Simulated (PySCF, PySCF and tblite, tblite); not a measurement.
# C7H12O: conformers and averaged spectra, part 3 of 4

PySCF and tblite. Atoms count from 0. The steps go on from the part before.

### Step 15. Single-point energy, conformer 4: PBE0/def2-TZVP

What the job is given:

```
{"job": {"xc": "PBE0", "basis": "def2-TZVP", "kind": "sp"}, "charge": 0, "multiplicity": 1}
C      3.007068    -0.074896    -0.054415
C      1.717635    -0.084817     0.283903
C      0.598240    -0.318275    -0.695401
C     -0.300818     0.910693    -0.875656
C     -1.211172     1.125908     0.328251
C     -1.970964    -0.160371     0.630043
C     -0.999226    -1.321436     0.766353
O     -0.173325    -1.460449    -0.363136
H      3.325810    -0.256535    -1.086814
H      3.794136     0.115396     0.680163
H      1.443564     0.100684     1.329120
H      1.055006    -0.564748    -1.666921
H     -0.923061     0.742316    -1.771054
H      0.323191     1.796219    -1.074133
H     -1.906359     1.959146     0.139055
H     -0.613015     1.418499     1.209598
H     -2.670521    -0.377851    -0.195572
H     -2.572027    -0.066862     1.549179
H     -1.534873    -2.277190     0.867793
H     -0.394439    -1.194751     1.687693
```

Standard output:

```text
coarse grid: 16128 points
cycle   1  E = -348.8016516141  dE =  9.461e-01  |g| = 6.295e-01  |ddm| = 3.198e+00
cycle   2  E = -348.7369770888  dE =  6.467e-02  |g| = 8.756e-01  |ddm| = 1.753e+00
cycle   3  E = -348.8830078367  dE = -1.460e-01  |g| = 1.202e-01  |ddm| = 1.297e+00
cycle   4  E = -348.8854969202  dE = -2.489e-03  |g| = 4.171e-02  |ddm| = 1.125e-01
cycle   5  E = -348.8858786874  dE = -3.818e-04  |g| = 1.002e-02  |ddm| = 3.797e-02
cycle   6  E = -348.8858978030  dE = -1.912e-05  |g| = 3.877e-03  |ddm| = 9.351e-03
cycle   7  E = -348.8859013133  dE = -3.510e-06  |g| = 8.525e-04  |ddm| = 3.189e-03
final grid: 154128 points
cycle   8  E = -348.8714621053  dE = -1.103e-04  |g| = 1.286e-02  |ddm| = 1.742e-01
cycle   9  E = -348.8714270816  dE =  3.502e-05  |g| = 1.871e-02  |ddm| = 2.496e-02
cycle  10  E = -348.8714954169  dE = -6.834e-05  |g| = 1.899e-03  |ddm| = 1.232e-02
cycle  11  E = -348.8714961426  dE = -7.256e-07  |g| = 4.644e-04  |ddm| = 2.114e-03
cycle  12  E = -348.8714961884  dE = -4.587e-08  |g| = 1.605e-04  |ddm| = 5.801e-04
cycle  13  E = -348.8714961937  dE = -5.224e-09  |g| = 6.788e-05  |ddm| = 2.002e-04
cycle  14  E = -348.8714961947  dE = -1.070e-09  |g| = 1.333e-05  |ddm| = 7.035e-05
cycle  15  E = -348.8714961948  dE = -4.070e-11  |g| = 3.209e-06  |ddm| = 1.723e-05
converged SCF energy = -348.8714961948
```

Wall time 18 s (1 thread of AMD EPYC 9R45, shared host); peak memory 1.2 GiB.

In short: HOMO -7.17 eV, LUMO 0.10 eV; dipole 1.44 D.

### Step 16. Couplings, conformer 1: B3LYP/pcSseg-1+pcJ-1

What the job is given:

```
{"job": {"xc": "B3LYP", "basis": {"default": "pcSseg-1", "H": "pcJ-1"}, "nuclei": ["H", "F", "P", "Si", "B"], "kind": "j"}, "charge": 0, "multiplicity": 1}
C      3.144019     0.240062     0.639505
C      2.117168     0.341088    -0.202887
C      0.677354     0.240399     0.189735
C      0.070133    -1.112714    -0.190488
C     -1.424796    -1.136101     0.109631
C     -2.105338     0.073636    -0.520221
C     -1.375200     1.346216    -0.122082
O     -0.011695     1.292436    -0.451356
H      2.988133     0.111416     1.716228
H      4.178580     0.281663     0.289249
H      2.288908     0.480566    -1.277488
H      0.590552     0.361694     1.291863
H      0.601244    -1.913617     0.347351
H      0.241070    -1.276376    -1.268699
H     -1.575863    -1.109887     1.204332
H     -1.878550    -2.075126    -0.245189
H     -3.164091     0.138341    -0.220684
H     -2.083144    -0.016548    -1.619777
H     -1.495845     1.519262     0.969263
H     -1.787789     2.224271    -0.641320
```

Standard output:

```text
coarse grid: 16128 points
cycle   1  E = -348.9703249127  dE =  8.898e-01  |g| = 6.863e-01  |ddm| = 3.480e+00
cycle   2  E = -348.8685659149  dE =  1.018e-01  |g| = 1.009e+00  |ddm| = 1.682e+00
cycle   3  E = -349.0671316758  dE = -1.986e-01  |g| = 1.372e-01  |ddm| = 1.194e+00
cycle   4  E = -349.0704858532  dE = -3.354e-03  |g| = 4.541e-02  |ddm| = 1.389e-01
cycle   5  E = -349.0709176787  dE = -4.318e-04  |g| = 1.541e-02  |ddm| = 4.366e-02
cycle   6  E = -349.0709638041  dE = -4.613e-05  |g| = 6.744e-03  |ddm| = 1.606e-02
cycle   7  E = -349.0709749993  dE = -1.120e-05  |g| = 9.889e-04  |ddm| = 5.709e-03
cycle   8  E = -349.0709752224  dE = -2.231e-07  |g| = 2.693e-04  |ddm| = 1.039e-03
final grid: 154128 points
cycle   9  E = -349.1492163836  dE = -6.530e-05  |g| = 7.229e-03  |ddm| = 4.123e-02
cycle  10  E = -349.1492075021  dE =  8.881e-06  |g| = 9.843e-03  |ddm| = 1.271e-02
cycle  11  E = -349.1492282055  dE = -2.070e-05  |g| = 1.264e-03  |ddm| = 7.555e-03
cycle  12  E = -349.1492285073  dE = -3.018e-07  |g| = 2.763e-04  |ddm| = 1.320e-03
cycle  13  E = -349.1492285223  dE = -1.495e-08  |g| = 8.271e-05  |ddm| = 3.137e-04
cycle  14  E = -349.1492285235  dE = -1.241e-09  |g| = 3.404e-05  |ddm| = 9.673e-05
cycle  15  E = -349.1492285238  dE = -2.815e-10  |g| = 8.069e-06  |ddm| = 3.147e-05
converged SCF energy = -349.1492285238

Indirect spin-spin couplings (Hz)
  i      j    bonds     total        FC       PSO       DSO        SD
  8 H    9 H    2      1.789     1.931     3.246    -3.388         -
  8 H   10 H    3     18.263    19.151     2.202    -3.090         -
  8 H   11 H    4     -0.660    -0.901    -1.624     1.865         -
  8 H   19 H    6     -0.158    -0.007     0.706    -0.857         -
  9 H   10 H    3     11.658    12.086     0.113    -0.541         -
  9 H   11 H    4     -0.854    -0.554     1.144    -1.444         -
 10 H   11 H    3      8.750     9.155     2.151    -2.557         -
 10 H   16 H    6     -0.163     0.004     0.933    -1.100         -
 11 H   12 H    3      2.668     2.598    -0.182     0.252         -
 11 H   13 H    3     11.812    12.174     2.101    -2.463         -
 11 H   15 H    4     -0.756    -0.565     1.195    -1.385         -
 11 H   16 H    5     -0.187    -0.017     0.798    -0.968         -
 11 H   17 H    5     -0.289    -0.028     1.275    -1.537         -
 11 H   18 H    4      0.283    -0.026    -1.747     2.056         -
 11 H   19 H    4     -0.741    -0.465     1.343    -1.619         -
 12 H   13 H    2    -14.682   -14.729     1.723    -1.676         -
 12 H   14 H    3      4.452     4.463    -0.027     0.015         -
 12 H   15 H    3      3.083     3.183     0.294    -0.394         -
 12 H   16 H    4      1.367     1.583     1.457    -1.673         -
 12 H   17 H    4     -0.651    -0.435     1.269    -1.484         -
 12 H   18 H    5     -0.219    -0.035     0.866    -1.050         -
 12 H   19 H    5      0.568     0.861     1.547    -1.840         -
 13 H   14 H    3     14.255    14.621     2.171    -2.536         -
 13 H   15 H    3      4.549     4.581     0.020    -0.052         -
 13 H   16 H    4     -0.634    -0.419     1.276    -1.492         -
 13 H   18 H    5     -0.311    -0.037     1.333    -1.608         -
 14 H   15 H    2    -14.714   -14.708     1.848    -1.854         -
 14 H   16 H    3      4.482     4.514     0.041    -0.073         -
 14 H   17 H    3     14.212    14.590     2.225    -2.603         -
 14 H   19 H    4     -0.586    -0.331     1.286    -1.542         -
 15 H   16 H    3      3.032     3.150     0.373    -0.491         -
 15 H   17 H    3      4.450     4.494     0.075    -0.119         -
 15 H   18 H    4     -0.712    -0.492     1.284    -1.505         -
 15 H   19 H    4      1.696     1.924     1.503    -1.731         -
 16 H   17 H    2    -14.625   -14.626     1.918    -1.918         -
 16 H   18 H    3      2.485     2.487     0.035    -0.037         -
 16 H   19 H    3      1.727     1.809     0.307    -0.389         -
 17 H   18 H    3     13.179    13.591     2.200    -2.612         -
 17 H   19 H    3      5.214     5.245     0.004    -0.035         -
 18 H   19 H    2    -13.093   -12.992     1.653    -1.754         -
```

It took 28 s on 1 thread of AMD EPYC 9R45, shared host; peak memory 1.1 GiB.

In short: HOMO -6.87 eV, LUMO 0.04 eV; dipole 1.48 D.

### Step 17. Couplings, conformer 2: B3LYP/pcSseg-1+pcJ-1

What the job is given:

```
{"job": {"xc": "B3LYP", "basis": {"default": "pcSseg-1", "H": "pcJ-1"}, "nuclei": ["H", "F", "P", "Si", "B"], "kind": "j"}, "charge": 0, "multiplicity": 1}
C      2.895929    -0.288576     0.555072
C      2.168286     0.123570    -0.481112
C      0.685623    -0.038134    -0.598123
C     -0.026620     1.306825    -0.767936
C     -1.537218     1.110097    -0.828231
C     -2.003057     0.275149     0.359076
C     -1.178291    -0.998177     0.455118
O      0.196278    -0.723796     0.525457
H      2.420327    -0.798880     1.396242
H      3.976928    -0.131715     0.586894
H      2.643697     0.634200    -1.327439
H      0.477014    -0.644853    -1.510688
H      0.345491     1.813409    -1.673094
H      0.241739     1.940294     0.094619
H     -1.799252     0.587557    -1.766456
H     -2.056042     2.081393    -0.856142
H     -3.073003     0.023740     0.277048
H     -1.873895     0.849612     1.292313
H     -1.390852    -1.648040    -0.420983
H     -1.429503    -1.571976     1.359663
```

Standard output:

```text
coarse grid: 16128 points
cycle   1  E = -348.9687207168  dE =  9.092e-01  |g| = 6.955e-01  |ddm| = 3.478e+00
cycle   2  E = -348.8526085682  dE =  1.161e-01  |g| = 1.047e+00  |ddm| = 1.775e+00
cycle   3  E = -349.0686297855  dE = -2.160e-01  |g| = 1.357e-01  |ddm| = 1.271e+00
cycle   4  E = -349.0719047884  dE = -3.275e-03  |g| = 4.511e-02  |ddm| = 1.381e-01
cycle   5  E = -349.0723447677  dE = -4.400e-04  |g| = 1.328e-02  |ddm| = 4.447e-02
cycle   6  E = -349.0723768241  dE = -3.206e-05  |g| = 6.184e-03  |ddm| = 1.512e-02
cycle   7  E = -349.0723864722  dE = -9.648e-06  |g| = 9.712e-04  |ddm| = 5.305e-03
final grid: 154128 points
cycle   8  E = -349.1500706845  dE = -6.333e-05  |g| = 7.397e-03  |ddm| = 3.662e-02
cycle   9  E = -349.1500608588  dE =  9.826e-06  |g| = 1.017e-02  |ddm| = 1.251e-02
cycle  10  E = -349.1500829706  dE = -2.211e-05  |g| = 1.067e-03  |ddm| = 7.490e-03
cycle  11  E = -349.1500831820  dE = -2.114e-07  |g| = 3.132e-04  |ddm| = 1.325e-03
cycle  12  E = -349.1500832011  dE = -1.912e-08  |g| = 8.407e-05  |ddm| = 3.860e-04
cycle  13  E = -349.1500832024  dE = -1.343e-09  |g| = 2.594e-05  |ddm| = 9.891e-05
cycle  14  E = -349.1500832026  dE = -1.583e-10  |g| = 3.300e-06  |ddm| = 2.345e-05
converged SCF energy = -349.1500832026

Indirect spin-spin couplings (Hz)
  i      j    bonds     total        FC       PSO       DSO        SD
  8 H    9 H    2      2.837     2.970     3.220    -3.353         -
  8 H   10 H    3     17.857    18.753     2.180    -3.076         -
  8 H   11 H    4     -3.271    -3.025     0.917    -1.162         -
  8 H   14 H    6     -0.166    -0.007     0.760    -0.919         -
  9 H   10 H    3     11.899    12.354     0.101    -0.556         -
  9 H   11 H    4     -3.294    -3.027     1.210    -1.476         -
  9 H   14 H    6     -0.154     0.003     0.768    -0.925         -
  9 H   16 H    7     -0.176    -0.014     0.815    -0.977         -
 10 H   11 H    3      3.167     3.140     0.132    -0.105         -
 10 H   12 H    4      0.345     0.125    -1.170     1.390         -
 10 H   13 H    4     -0.204    -0.179     0.149    -0.175         -
 10 H   15 H    5     -0.158    -0.058     0.732    -0.832         -
 10 H   16 H    6     -0.177    -0.006     0.983    -1.153         -
 10 H   18 H    5     -0.250    -0.095     0.831    -0.986         -
 10 H   19 H    5      0.241     0.472     1.233    -1.464         -
 11 H   12 H    3      2.510     2.440    -0.120     0.189         -
 11 H   13 H    3     12.073    12.429     2.127    -2.482         -
 11 H   15 H    4     -0.724    -0.531     1.211    -1.404         -
 11 H   16 H    5     -0.208    -0.035     0.803    -0.976         -
 11 H   17 H    5     -0.315    -0.050     1.286    -1.550         -
 11 H   18 H    4      0.294    -0.017    -1.783     2.094         -
 11 H   19 H    4     -0.725    -0.442     1.354    -1.637         -
 12 H   13 H    2    -14.662   -14.705     1.737    -1.694         -
 12 H   14 H    3      4.425     4.435    -0.015     0.005         -
 12 H   15 H    3      3.121     3.221     0.292    -0.392         -
 12 H   16 H    4      1.322     1.540     1.460    -1.678         -
 12 H   17 H    4     -0.651    -0.432     1.265    -1.484         -
 12 H   18 H    5     -0.217    -0.032     0.872    -1.057         -
 12 H   19 H    5      0.509     0.806     1.547    -1.844         -
 13 H   14 H    3     14.346    14.711     2.175    -2.540         -
 13 H   15 H    3      4.416     4.452     0.031    -0.068         -
 13 H   16 H    4     -0.631    -0.412     1.272    -1.491         -
 13 H   18 H    5     -0.314    -0.037     1.330    -1.608         -
 14 H   15 H    2    -14.692   -14.686     1.854    -1.860         -
 14 H   16 H    3      4.447     4.480     0.042    -0.075         -
 14 H   17 H    3     14.177    14.555     2.223    -2.601         -
 14 H   19 H    4     -0.592    -0.336     1.282    -1.539         -
 15 H   16 H    3      2.994     3.113     0.371    -0.490         -
 15 H   17 H    3      4.458     4.502     0.068    -0.113         -
 15 H   18 H    4     -0.701    -0.481     1.284    -1.504         -
 15 H   19 H    4      1.703     1.931     1.499    -1.727         -
 16 H   17 H    2    -14.653   -14.654     1.915    -1.915         -
 16 H   18 H    3      2.468     2.470     0.036    -0.038         -
 16 H   19 H    3      1.717     1.796     0.300    -0.379         -
 17 H   18 H    3     13.178    13.588     2.197    -2.607         -
 17 H   19 H    3      5.217     5.246    -0.006    -0.023         -
 18 H   19 H    2    -12.988   -12.889     1.649    -1.747         -
```

Run time: 28 s. Hardware: 1 thread of AMD EPYC 9R45, shared host; peak memory 1.2 GiB.

This run: HOMO -6.85 eV, LUMO 0.31 eV; dipole 1.62 D.

### Step 18. Couplings, conformer 3: B3LYP/pcSseg-1+pcJ-1

What the job is given:

```
{"job": {"xc": "B3LYP", "basis": {"default": "pcSseg-1", "H": "pcJ-1"}, "nuclei": ["H", "F", "P", "Si", "B"], "kind": "j"}, "charge": 0, "multiplicity": 1}
C      2.548474     0.480967    -0.489759
C      1.761344    -0.546179    -0.172992
C      0.654611    -0.501197     0.853340
C     -0.550113    -1.363591     0.463762
C     -1.380783    -0.695244    -0.624059
C     -1.754519     0.711643    -0.174348
C     -0.500136     1.479512     0.205940
O      0.263243     0.811796     1.187458
H      2.407111     1.458603    -0.019121
H      3.358103     0.376437    -1.216525
H      1.929753    -1.523465    -0.642957
H      1.073542    -0.912642     1.789757
H     -1.173952    -1.505228     1.361960
H     -0.203732    -2.362337     0.152619
H     -2.279029    -1.292545    -0.847595
H     -0.796160    -0.639236    -1.560117
H     -2.426970     0.656105     0.699345
H     -2.293928     1.257570    -0.965439
H     -0.747504     2.460974     0.637342
H      0.105496     1.658734    -0.703395
```

Standard output:

```text
coarse grid: 16128 points
cycle   1  E = -348.9656808206  dE =  8.866e-01  |g| = 6.899e-01  |ddm| = 3.476e+00
cycle   2  E = -348.8639273241  dE =  1.018e-01  |g| = 1.011e+00  |ddm| = 1.740e+00
cycle   3  E = -349.0640200666  dE = -2.001e-01  |g| = 1.307e-01  |ddm| = 1.227e+00
cycle   4  E = -349.0669604263  dE = -2.940e-03  |g| = 4.605e-02  |ddm| = 1.356e-01
cycle   5  E = -349.0674152470  dE = -4.548e-04  |g| = 1.319e-02  |ddm| = 4.854e-02
cycle   6  E = -349.0674452660  dE = -3.002e-05  |g| = 6.159e-03  |ddm| = 1.548e-02
cycle   7  E = -349.0674548373  dE = -9.571e-06  |g| = 9.807e-04  |ddm| = 5.247e-03
final grid: 154128 points
cycle   8  E = -349.1460251552  dE = -6.144e-05  |g| = 8.119e-03  |ddm| = 3.303e-02
cycle   9  E = -349.1460112299  dE =  1.393e-05  |g| = 1.166e-02  |ddm| = 1.440e-02
cycle  10  E = -349.1460398277  dE = -2.860e-05  |g| = 1.165e-03  |ddm| = 8.989e-03
cycle  11  E = -349.1460400745  dE = -2.469e-07  |g| = 3.285e-04  |ddm| = 1.386e-03
cycle  12  E = -349.1460400947  dE = -2.017e-08  |g| = 9.564e-05  |ddm| = 3.776e-04
cycle  13  E = -349.1460400964  dE = -1.712e-09  |g| = 4.242e-05  |ddm| = 1.107e-04
cycle  14  E = -349.1460400968  dE = -4.367e-10  |g| = 9.544e-06  |ddm| = 4.043e-05
converged SCF energy = -349.1460400968

Indirect spin-spin couplings (Hz)
  i      j    bonds     total        FC       PSO       DSO        SD
  8 H    9 H    2      2.565     2.679     3.128    -3.242         -
  8 H   10 H    3     18.377    19.269     2.109    -3.001         -
  8 H   11 H    4     -4.025    -3.855     0.395    -0.565         -
  8 H   13 H    5     -0.202     0.018     0.988    -1.208         -
  8 H   14 H    6     -0.156     0.027     0.934    -1.116         -
  8 H   19 H    6      0.255    -0.123    -2.025     2.403         -
  9 H   10 H    3     12.002    12.455     0.009    -0.462         -
  9 H   11 H    4     -4.340    -4.076     1.166    -1.430         -
  9 H   12 H    5      0.437     0.648     1.115    -1.326         -
  9 H   16 H    7     -0.174     0.017     0.939    -1.130         -
  9 H   18 H    6     -0.214    -0.032     0.846    -1.029         -
 10 H   11 H    3      2.203     2.269     0.645    -0.711         -
 10 H   12 H    4     -0.158    -0.001     1.100    -1.257         -
 10 H   13 H    4      0.404     0.085    -1.590     1.909         -
 10 H   15 H    5      0.208     0.039    -0.899     1.068         -
 10 H   17 H    6     -0.176    -0.022     0.799    -0.953         -
 10 H   19 H    5      0.244     0.355     0.435    -0.547         -
 11 H   12 H    3      7.210     7.123    -0.478     0.565         -
 11 H   13 H    3      1.635     1.658     0.193    -0.217         -
 11 H   14 H    4      0.740     0.941     1.432    -1.633         -
 11 H   15 H    4     -0.873    -0.618     1.376    -1.631         -
 11 H   17 H    5      0.705     0.993     1.521    -1.808         -
 11 H   18 H    4     -0.727    -0.460     1.618    -1.885         -
 11 H   19 H    4     -1.134    -0.812     1.588    -1.909         -
 12 H   13 H    2    -14.575   -14.613     1.786    -1.747         -
 12 H   14 H    3      4.336     4.378     0.057    -0.098         -
 12 H   15 H    3     15.035    15.401     2.183    -2.548         -
 12 H   17 H    4     -0.579    -0.360     1.265    -1.484         -
 12 H   19 H    5     -0.314    -0.027     1.300    -1.587         -
 13 H   14 H    3      3.450     3.536     0.240    -0.326         -
 13 H   15 H    3      3.977     3.999     0.004    -0.026         -
 13 H   16 H    4     -0.556    -0.344     1.243    -1.456         -
 13 H   17 H    4      1.565     1.786     1.476    -1.696         -
 13 H   18 H    5      0.567     0.865     1.550    -1.847         -
 13 H   19 H    5     -0.246    -0.032     0.922    -1.136         -
 14 H   15 H    2    -14.500   -14.511     1.808    -1.797         -
 14 H   16 H    3      4.078     4.128     0.098    -0.149         -
 14 H   17 H    3      3.417     3.529     0.322    -0.434         -
 14 H   18 H    4      1.628     1.857     1.492    -1.721         -
 14 H   19 H    4     -0.688    -0.479     1.207    -1.416         -
 15 H   16 H    3     14.347    14.719     2.195    -2.567         -
 15 H   17 H    3      4.052     4.084     0.034    -0.067         -
 15 H   18 H    4     -0.563    -0.310     1.258    -1.512         -
 16 H   17 H    2    -14.395   -14.398     1.895    -1.892         -
 16 H   18 H    3      5.457     5.480    -0.020    -0.003         -
 16 H   19 H    3     13.820    14.215     2.136    -2.531         -
 17 H   18 H    3      1.714     1.791     0.282    -0.358         -
 17 H   19 H    3      2.887     2.857    -0.108     0.138         -
 18 H   19 H    2    -12.939   -12.880     1.570    -1.629         -
```

It took 28 s on 1 thread of AMD EPYC 9R45, shared host; peak memory 1.2 GiB.

Key values: HOMO -7.02 eV, LUMO -0.03 eV; dipole 1.43 D.

(Continued in part 4 of 4.)
